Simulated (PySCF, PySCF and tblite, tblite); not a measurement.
# C₉H₁₀O₃: conformers and averaged spectra, part 2 of 2

PySCF and tblite. Atoms count from 0.

## (7) Boltzmann average: properties at KT2/6-31G*

Job settings and geometry (Å):

```
{"job": {"study": "conf", "smiles": "COC(=O)c1ccc(OC)cc1", "search": {"seed": 8629, "n_embed": 150, "ff_keep": 22, "window": 3.0, "nmax": 10, "temps": [150, 200, 250, 298.15, 400], "t_ref": 298.15, "order": 0.0005}, "level": {"nmr": {"xc": "KT2", "basis": "6-31G*"}, "sp": {"xc": "PBE0", "basis": "def2-SVP"}}, "kind": "conf"}, "charge": 0, "multiplicity": 1}
C     -4.422429     0.305313     0.094348
O     -3.036632     0.534087    -0.099774
C     -2.217792    -0.450279     0.313589
O     -2.624250    -1.469813     0.818696
C     -0.793832    -0.139385     0.079711
C     -0.378653     1.055792    -0.509695
C      0.959949     1.299107    -0.707394
C      1.920831     0.357100    -0.322399
O      3.209310     0.699375    -0.564491
C      4.232086    -0.199068    -0.202809
C      1.508491    -0.836542     0.267032
C      0.162745    -1.074844     0.462349
H     -4.932398     1.185262    -0.289583
H     -4.740285    -0.589003    -0.446068
H     -4.640447     0.167584     1.155663
H     -1.114824     1.784965    -0.807927
H      1.300741     2.216193    -1.161490
H      4.139002    -1.149514    -0.737246
H      5.163734     0.285667    -0.490095
H      4.239010    -0.385919     0.875443
H      2.225355    -1.581260     0.574721
H     -0.170122    -1.995433     0.917328
```

Standard output:

```text
conformer  sym    E(xTB)   E(DFT)   G(298.15 K)  weight  dipole/D
    1     Cs      0.000    0.000    0.000   0.5205    1.888
    2     Cs      0.137    0.052    0.049   0.4795    3.482

mean shielding (ppm) by class
class atoms           150 K      200 K      250 K   298.15 K      400 K
  0 C  0            144.977    144.977    144.977    144.977    144.977
  1 O  1            176.212    176.217    176.219    176.221    176.223
  2 C  2             47.374     47.374     47.375     47.375     47.375
  3 O  3             -6.971     -6.988     -6.999     -7.006     -7.015
  4 C  4             86.372     86.373     86.373     86.373     86.373
  5 C  5,11          79.005     79.005     79.005     79.005     79.005
  6 C  6,10          95.635     95.635     95.635     95.635     95.635
  7 C  7             49.678     49.678     49.677     49.677     49.677
  8 O  8            226.556    226.556    226.555    226.555    226.555
  9 C  9            142.444    142.444    142.443    142.443    142.443
 10 H  12,13,14      28.465     28.465     28.465     28.465     28.466
 11 H  15,21         24.528     24.528     24.528     24.528     24.528
 12 H  16,20         25.906     25.906     25.906     25.906     25.906
 13 H  17,18,19       28.44      28.44      28.44      28.44      28.44
```

Wall time 2.8 min (1 thread of Arm Neoverse V1, shared host). This counts the runs that the step sums up.

The search (ETKDG and KDG, MMFF94s, GFN2-xTB) embedded 150 structures, kept 2 distinct ones after the force field and 2 after xTB; 2 were carried on (window 3.0 kcal/mol at the search's own energies). Energies: PBE0/def2-SVP with D3(BJ).

The conformers at 298 K:

```
no.  group  mirror pair  ΔE xTB  ΔE DFT    ΔG  weight (%)  μ (D)  C0–O1–C2–O3 (°)  O1–C2–C4–C5 (°)  C6–C7–O8–C9 (°)     A, B, C (GHz)
  1     Cs           no    0.00    0.00  0.00        52.0   1.89                0                0              180  3.28, 0.43, 0.38
  2     Cs           no    0.14    0.05  0.05        47.9   3.48                0             -180              180  3.01, 0.44, 0.39
```

Energies in kcal/mol. ΔG holds xTB vibrations and rotation, symmetry numbers and mirror pairs.

Weights (%) by temperature:

```
no.  150 K  200 K  250 K  298 K  400 K
  1   53.9   53.0   52.4   52.0   51.6
  2   46.1   47.0   47.6   47.9   48.4
```

Other ways of weighting, at the same temperature:

```
                                  scheme    1    2  mean μ (D)
                         DFT free energy   52   48        2.65
            DFT energy, symmetry counted   52   48        2.65
                        DFT energy alone   52   48        2.65
            xTB energy, symmetry counted   56   44        2.59
                         xTB free energy   56   44        2.60
                   lowest conformer only  100    0        1.89
                           equal weights   50   50        2.69
conformers found from three starts alone    0  100        3.48
```

Shifts against references run at the same level (17O H2O 320.2, 13C TMS 194.6, 1H TMS 32.38 ppm of shielding), by class of atoms, at 298 K:

```
        atoms                              environment  no. 1  no. 2  average
           C2                    ester carbonyl carbon  147.3  147.3    147.3
           C7           aromatic carbon bearing oxygen  145.0  145.0    145.0
      C5, C11                              aromatic CH  115.7  115.6    115.6
           C4              substituted aromatic carbon  108.3  108.3    108.3
      C6, C10                              aromatic CH   99.0   99.0     99.0
           C9                methyl carbon bonded to O   52.2   52.2     52.2
           C0                methyl carbon bonded to O   49.7   49.7     49.7
     H15, H21               hydrogen on an aromatic CH   7.86   7.86     7.86
     H16, H20               hydrogen on an aromatic CH   6.48   6.47     6.48
H17, H18, H19  hydrogen on a methyl carbon bonded to O   3.95   3.94     3.94
H12, H13, H14  hydrogen on a methyl carbon bonded to O   3.92   3.92     3.92
           O3                    ester carbonyl oxygen  326.3  328.2    327.2
           O1                      ester alkoxy oxygen  144.2  143.7    144.0
           O8                             ether oxygen   93.6   93.7     93.6
```

Effective distances for nuclear Overhauser effects, ⟨r⁻⁶⟩^(−1/6) over all pairs of two classes (Å): H15···H16 2.76; H16···H17 2.80.

## (8) Shieldings, conformer 1: BP86/cc-pVDZ

Job settings and geometry (Å):

```
{"job": {"xc": "BP86", "basis": "cc-pVDZ", "grid": 3, "kind": "nmr", "pop": false}, "charge": 0, "multiplicity": 1}
C     -4.422429     0.305313     0.094348
O     -3.036632     0.534087    -0.099774
C     -2.217792    -0.450279     0.313589
O     -2.624250    -1.469813     0.818696
C     -0.793832    -0.139385     0.079711
C     -0.378653     1.055792    -0.509695
C      0.959949     1.299107    -0.707394
C      1.920831     0.357100    -0.322399
O      3.209310     0.699375    -0.564491
C      4.232086    -0.199068    -0.202809
C      1.508491    -0.836542     0.267032
C      0.162745    -1.074844     0.462349
H     -4.932398     1.185262    -0.289583
H     -4.740285    -0.589003    -0.446068
H     -4.640447     0.167584     1.155663
H     -1.114824     1.784965    -0.807927
H      1.300741     2.216193    -1.161490
H      4.139002    -1.149514    -0.737246
H      5.163734     0.285667    -0.490095
H      4.239010    -0.385919     0.875443
H      2.225355    -1.581260     0.574721
H     -0.170122    -1.995433     0.917328
```

Standard output:

```text
coarse grid: 19232 points
cycle   1  E = -574.4051867679  dE =  1.968e+00  |g| = 1.105e+00  |ddm| = 9.900e+00
cycle   2  E = -573.4868896086  dE =  9.183e-01  |g| = 2.362e+00  |ddm| = 5.465e+00
cycle   3  E = -574.5666929568  dE = -1.080e+00  |g| = 6.276e-01  |ddm| = 4.032e+00
cycle   4  E = -574.6476018849  dE = -8.091e-02  |g| = 1.752e-01  |ddm| = 9.717e-01
cycle   5  E = -574.6519117691  dE = -4.310e-03  |g| = 8.576e-02  |ddm| = 3.300e-01
cycle   6  E = -574.6535715313  dE = -1.660e-03  |g| = 2.293e-02  |ddm| = 1.556e-01
cycle   7  E = -574.6536844482  dE = -1.129e-04  |g| = 1.039e-02  |ddm| = 4.763e-02
cycle   8  E = -574.6537132340  dE = -2.879e-05  |g| = 2.565e-03  |ddm| = 1.813e-02
cycle   9  E = -574.6537148288  dE = -1.595e-06  |g| = 7.101e-04  |ddm| = 4.923e-03
final grid: 267392 points
cycle  10  E = -574.6810211297  dE = -5.331e-05  |g| = 1.264e-02  |ddm| = 1.306e-01
cycle  11  E = -574.6809225801  dE =  9.855e-05  |g| = 2.507e-02  |ddm| = 5.383e-02
cycle  12  E = -574.6810506305  dE = -1.281e-04  |g| = 4.767e-03  |ddm| = 3.697e-02
cycle  13  E = -574.6810556399  dE = -5.009e-06  |g| = 1.132e-03  |ddm| = 7.680e-03
cycle  14  E = -574.6810559385  dE = -2.987e-07  |g| = 3.100e-04  |ddm| = 1.860e-03
cycle  15  E = -574.6810559206  dE =  1.791e-08  |g| = 1.373e-04  |ddm| = 5.799e-04
cycle  16  E = -574.6810559378  dE = -1.712e-08  |g| = 4.158e-05  |ddm| = 2.556e-04
cycle  17  E = -574.6810559382  dE = -3.988e-10  |g| = 1.568e-05  |ddm| = 8.185e-05
converged SCF energy = -574.6810559382

GIAO shielding tensors (ppm)
atom      isotropic    diamagn.    paramagn.     s11        s22        s33       span
  0 C      143.769     239.497     -95.727    116.245    129.699    185.363     69.118
  1 O      165.991     396.000    -230.009      3.072    244.299    250.600    247.528
  2 C       36.186     261.517    -225.332    -43.864     69.640     82.780    126.643
  3 O      -33.171     407.324    -440.495   -280.783   -154.379    335.649    616.432
  4 C       74.022     255.509    -181.487     -2.246     58.569    165.743    167.989
  5 C       68.827     259.540    -190.713    -22.370     47.852    181.000    203.370
  6 C       81.181     259.076    -177.894      4.765     68.402    170.378    165.613
  7 C       36.552     261.637    -225.084    -32.536     21.923    120.270    152.806
  8 O      216.619     391.262    -174.642    112.752    247.534    289.571    176.820
  9 C      141.281     243.983    -102.703    114.053    123.542    186.247     72.194
 10 C       89.728     262.885    -173.157     11.538     72.390    185.257    173.719
 11 C       66.604     259.787    -193.183    -30.162     47.208    182.767    212.929
 12 H       28.035      26.587       1.447     24.239     26.868     32.997      8.757
 13 H       27.635      26.401       1.234     24.012     25.321     33.573      9.561
 14 H       27.640      26.509       1.131     24.014     25.323     33.583      9.568
 15 H       23.751      35.109     -11.358     19.157     22.947     29.149      9.992
 16 H       24.953      32.346      -7.393     21.290     24.563     29.006      7.716
 17 H       27.965      29.244      -1.279     24.663     25.761     33.472      8.809
 18 H       27.567      25.715       1.852     23.348     26.485     32.867      9.520
 19 H       27.967      29.361      -1.394     24.669     25.757     33.476      8.807
 20 H       25.200      35.029      -9.829     21.123     24.436     30.042      8.919
 21 H       23.562      35.617     -12.055     19.538     22.705     28.443      8.905
```

Run time: 82 s. Hardware: 1 thread of Arm Neoverse V1, shared host; peak memory 0.84 GiB.

Key values: HOMO -5.55 eV, LUMO -1.70 eV; dipole 2.05 D.

## (9) Shieldings, conformer 2: BP86/cc-pVDZ

Job settings and geometry (Å):

```
{"job": {"xc": "BP86", "basis": "cc-pVDZ", "grid": 3, "kind": "nmr", "pop": false}, "charge": 0, "multiplicity": 1}
C      4.264337     0.752173     0.001094
O      2.851774     0.694556     0.111674
C      2.267347    -0.390069    -0.431199
O      2.895307    -1.264089    -0.979544
C      0.799250    -0.380996    -0.277801
C      0.065968    -1.451564    -0.794225
C     -1.302365    -1.481204    -0.673303
C     -1.978340    -0.437880    -0.030573
O     -3.326009    -0.561679     0.035983
C     -4.073478     0.449992     0.669514
C     -1.248890     0.631571     0.485945
C      0.126771     0.655323     0.361048
H      4.569956     1.675482     0.486888
H      4.719892    -0.109992     0.493019
H      4.564038     0.753344    -1.049159
H      0.597678    -2.250467    -1.287779
H     -1.883442    -2.300177    -1.066549
H     -3.955330     1.413286     0.163635
H     -5.112943     0.133321     0.601542
H     -3.795799     0.554666     1.722940
H     -1.743880     1.449031     0.986238
H      0.687749     1.484758     0.761936
```

Standard output:

```text
coarse grid: 19232 points
cycle   1  E = -574.4056606013  dE =  1.968e+00  |g| = 1.106e+00  |ddm| = 9.904e+00
cycle   2  E = -573.4621022832  dE =  9.436e-01  |g| = 2.383e+00  |ddm| = 5.465e+00
cycle   3  E = -574.5635668378  dE = -1.101e+00  |g| = 6.407e-01  |ddm| = 4.043e+00
cycle   4  E = -574.6487664714  dE = -8.520e-02  |g| = 1.754e-01  |ddm| = 9.883e-01
cycle   5  E = -574.6531930233  dE = -4.427e-03  |g| = 8.392e-02  |ddm| = 3.311e-01
cycle   6  E = -574.6548016147  dE = -1.609e-03  |g| = 1.955e-02  |ddm| = 1.515e-01
cycle   7  E = -574.6548839323  dE = -8.232e-05  |g| = 8.627e-03  |ddm| = 4.010e-02
cycle   8  E = -574.6549022698  dE = -1.834e-05  |g| = 2.592e-03  |ddm| = 1.574e-02
cycle   9  E = -574.6549039931  dE = -1.723e-06  |g| = 7.785e-04  |ddm| = 4.939e-03
final grid: 267392 points
cycle  10  E = -574.6809809575  dE = -5.105e-05  |g| = 1.129e-02  |ddm| = 1.208e-01
cycle  11  E = -574.6809127963  dE =  6.816e-05  |g| = 2.137e-02  |ddm| = 4.753e-02
cycle  12  E = -574.6810056723  dE = -9.288e-05  |g| = 3.929e-03  |ddm| = 3.153e-02
cycle  13  E = -574.6810088790  dE = -3.207e-06  |g| = 1.036e-03  |ddm| = 6.313e-03
cycle  14  E = -574.6810090861  dE = -2.071e-07  |g| = 3.067e-04  |ddm| = 1.679e-03
cycle  15  E = -574.6810091053  dE = -1.913e-08  |g| = 9.960e-05  |ddm| = 5.191e-04
cycle  16  E = -574.6810091075  dE = -2.267e-09  |g| = 3.688e-05  |ddm| = 2.056e-04
cycle  17  E = -574.6810091078  dE = -3.115e-10  |g| = 1.433e-05  |ddm| = 7.495e-05
converged SCF energy = -574.6810091078

GIAO shielding tensors (ppm)
atom      isotropic    diamagn.    paramagn.     s11        s22        s33       span
  0 C      143.755     239.832     -96.077    116.239    129.683    185.342     69.102
  1 O      166.455     396.284    -229.829      3.480    246.146    249.739    246.259
  2 C       36.214     260.573    -224.359    -43.918     69.814     82.747    126.665
  3 O      -35.385     405.880    -441.265   -285.925   -155.638    335.406    621.330
  4 C       74.056     255.383    -181.327     -2.248     58.645    165.771    168.019
  5 C       67.490     257.073    -189.583    -28.399     47.808    183.060    211.459
  6 C       80.799     257.987    -177.188      4.216     67.515    170.665    166.450
  7 C       36.534     261.578    -225.044    -32.571     21.886    120.287    152.858
  8 O      216.572     390.970    -174.398    112.378    247.677    289.661    177.283
  9 C      141.245     244.671    -103.426    114.127    123.459    186.150     72.023
 10 C       90.167     263.498    -173.331     12.312     73.099    185.090    172.779
 11 C       68.036     262.062    -194.026    -23.955     47.339    180.724    204.679
 12 H       28.042      27.326       0.716     24.249     26.893     32.984      8.734
 13 H       27.631      26.399       1.231     24.015     25.302     33.576      9.561
 14 H       27.643      26.441       1.202     24.028     25.299     33.602      9.573
 15 H       23.594      34.006     -10.412     19.597     23.002     28.182      8.585
 16 H       24.865      31.081      -6.216     21.248     24.541     28.807      7.559
 17 H       27.972      29.922      -1.950     24.656     25.823     33.436      8.780
 18 H       27.557      25.743       1.814     23.322     26.495     32.853      9.531
 19 H       27.972      29.891      -1.919     24.653     25.833     33.430      8.777
 20 H       25.306      36.206     -10.900     21.186     24.466     30.266      9.080
 21 H       23.720      36.577     -12.857     19.088     22.653     29.420     10.332
```

Run time: 84 s. Hardware: 1 thread of Arm Neoverse V1, shared host; peak memory 0.84 GiB.

Key values: HOMO -5.56 eV, LUMO -1.71 eV; dipole 3.40 D.

## (10) Boltzmann average: properties at BP86/cc-pVDZ

Changed since step 7:

```diff
@@ -1,2 +1,2 @@
-{"job": {"study": "conf", "smiles": "COC(=O)c1ccc(OC)cc1", "search": {"seed": 8629, "n_embed": 150, "ff_keep": 22, "window": 3.0, "nmax": 10, "temps": [150, 200, 250, 298.15, 400], "t_ref": 298.15, "order": 0.0005}, "level": {"nmr": {"xc": "KT2", "basis": "6-31G*"}, "sp": {"xc": "PBE0", "basis": "def2-SVP"}}, "kind": "conf"}, "charge": 0, "multiplicity": 1}
+{"job": {"study": "conf", "smiles": "COC(=O)c1ccc(OC)cc1", "search": {"seed": 8629, "n_embed": 150, "ff_keep": 22, "window": 3.0, "nmax": 10, "temps": [150, 200, 250, 298.15, 400], "t_ref": 298.15, "order": 0.0005}, "level": {"nmr": {"xc": "BP86", "basis": "cc-pVDZ", "grid": 3}, "change": "BP86/cc-pVDZ; grid level 3", "top": 4}, "kind": "conf"}, "charge": 0, "multiplicity": 1}
 C     -4.422429     0.305313     0.094348
```

Standard output:

```text
conformer  sym    E(xTB)   E(DFT)   G(298.15 K)  weight  dipole/D
    1     Cs      0.000    0.000    0.000   0.5106    2.052
    2     Cs      0.137    0.028    0.025   0.4894    3.404

mean shielding (ppm) by class
class atoms           150 K      200 K      250 K   298.15 K      400 K
  0 C  0            143.762    143.762    143.762    143.762    143.762
  1 O  1            166.214    166.216    166.217    166.218    166.219
  2 C  2             36.199     36.199     36.199     36.199       36.2
  3 O  3            -34.235    -34.245    -34.251    -34.255     -34.26
  4 C  4             74.039     74.039     74.039     74.039     74.039
  5 C  5,11          67.739     67.739     67.739     67.739     67.739
  6 C  6,10          85.468     85.468     85.468     85.469     85.469
  7 C  7             36.544     36.544     36.543     36.543     36.543
  8 O  8            216.597    216.596    216.596    216.596    216.596
  9 C  9            141.264    141.263    141.263    141.263    141.263
 10 H  12,13,14      27.771     27.771     27.771     27.771     27.771
 11 H  15,21         23.657     23.657     23.657     23.657     23.657
 12 H  16,20         25.081     25.081     25.081     25.081     25.081
 13 H  17,18,19      27.833     27.833     27.833     27.833     27.833
```

Run time: 2.8 min. Hardware: 1 thread of Arm Neoverse V1, shared host. This counts the runs that the step sums up.

Against the first level, at 298 K (shifts, ppm; largest changes first):

```
  atoms  KT2/6-31G*  BP86/cc-pVDZ  change
     O3       327.2         375.7   +48.5
     O1       144.0         175.2   +31.2
     O8        93.6         124.8   +31.2
     C7       145.0         158.5   +13.5
     C4       108.3         121.0   +12.7
C5, C11       115.6         127.3   +11.7
     C2       147.3         158.9   +11.6
C6, C10        99.0         109.6   +10.6
     C0        49.7          51.3    +1.6
     C9        52.2          53.8    +1.6
```

Weights: from PBE0/def2-SVP energies 1: 52 %, 2: 48 %; from BP86/cc-pVDZ energies 1: 51 %, 2: 49 % (with a dispersion term where the level has one and the same thermal terms, so they don't follow from the SCF energies alone). Times: 2.8 min and 2.8 min.

## (11) Results

This closing draws on all 2 parts.

| quantity | value |
| --- | --- |
| conformers | 2; the first in weight is no. 1 (Cs), 52 % at 298 K |
| root-mean-square dipole | 2.77 D |
| averaged 13C shifts (KT2/6-31G*) | 147.3, 145.0, 115.6, 108.3, 99.0, 52.2, 49.7 ppm |
| averaged 1H shifts (KT2/6-31G*) | 7.86, 6.48, 3.94, 3.92 ppm |

In words: Conformer 1 leads with 52 % at 298 K, and its share goes from 54 % at 150 K to 52 % at 400 K. Among conformers over 5 %, H16, H20 differ by 0.01 ppm, while the average moves by 0.00 ppm from 150 to 400 K. Going from KT2/6-31G* to BP86/cc-pVDZ moves O3 most, by 48.5 ppm; the energies behind both averages, dispersion terms included where typed, rank the same conformer first.
